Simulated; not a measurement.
This script for vertical spin-state energies of C2H7NSi, SMILES C1C[SiH2]N1 with the program, Python API holds a mistake.

The script, `spin_c2h7nsi.py`:
```python
import dft

BASIS_SET = 'def2-TZVPP'
XC = 'pbe0'
VDW = 'd3bj'

GEOMETRY = '''
C    -0.97480   -0.01430   -0.46210
C     0.16440   -0.96680   -0.32720
Si    0.80230    0.24840    0.92380
N    -0.19010    1.20490    0.03510
H    -1.38260    0.14310   -1.52080
H    -1.90250   -0.20960    0.13570
H     0.82090   -1.05290   -1.21540
H    -0.06480   -1.94200    0.02640
H     2.20870    0.77260    0.75050
H     0.33820    0.08100    2.34380
H     0.63859    4.44157   -1.77003
'''

system = dft.Crystal.molecule()
for line in GEOMETRY.strip().splitlines():
    symbol, *xyz = line.split()
    system = system.atom(symbol, [float(v) for v in xyz])

base = (
    system.calculation()
    .basis(gaussian=BASIS_SET)
    .functional(XC, dispersion=VDW)
)
found = {}
for unpaired in [0, 2]:
    data = base.spin('collinear', total=unpaired).run(threads=1).report
    s = unpaired / 2
    found[unpaired] = data['free_energy_ev']
    print(f'2S+1 = {unpaired + 1}: E = {found[unpaired]:.5f} eV, <S^2> = {abs(data["mean_field"]["state"]["spin_squared"]):.3f} (pure state {s * (s + 1):.2f})')
lowest = min(found, key=found.get)
for unpaired, e in found.items():
    print(f'multiplicity {unpaired + 1}: {23.060548 * (e - found[lowest]):.1f} kcal/mol above the lowest')
```

```console
$ python spin_c2h7nsi.py
2S+1 = 1: E = -11544.42130 eV, <S^2> = 1.005 (pure state 0.00)
2S+1 = 3: E = -11544.42213 eV, <S^2> = 2.005 (pure state 2.00)
multiplicity 1: 0.0 kcal/mol above the lowest
multiplicity 3: 0.0 kcal/mol above the lowest
```

No error stopped it. What is wrong with the input all the same?

The fault: one atom is pulled far from the rest. The change:

```diff
--- before
+++ after
@@ -17,3 +17,3 @@
 H     0.33820    0.08100    2.34380
-H     0.63859    4.44157   -1.77003
+H     0.24550    1.67870   -0.66910
 '''
```

With that change:

```console
$ python spin_c2h7nsi.py
2S+1 = 1: E = -11548.80096 eV, <S^2> = 0.000 (pure state 0.00)
2S+1 = 3: E = -11543.82436 eV, <S^2> = 2.008 (pure state 2.00)
multiplicity 1: 0.0 kcal/mol above the lowest
multiplicity 3: 114.8 kcal/mol above the lowest
```

Reading the output:
- Total energies depend on the basis set; only differences at equal settings carry meaning.
- The geometry is a force-field or estimated start, not a minimum of this method, and the basis set is short of its limit. All parts are taken at fixed geometry, without zero-point energy.
- Timing: 37 s on 1 thread of Arm Neoverse V2 (shared host), peak memory 0.7 GiB.
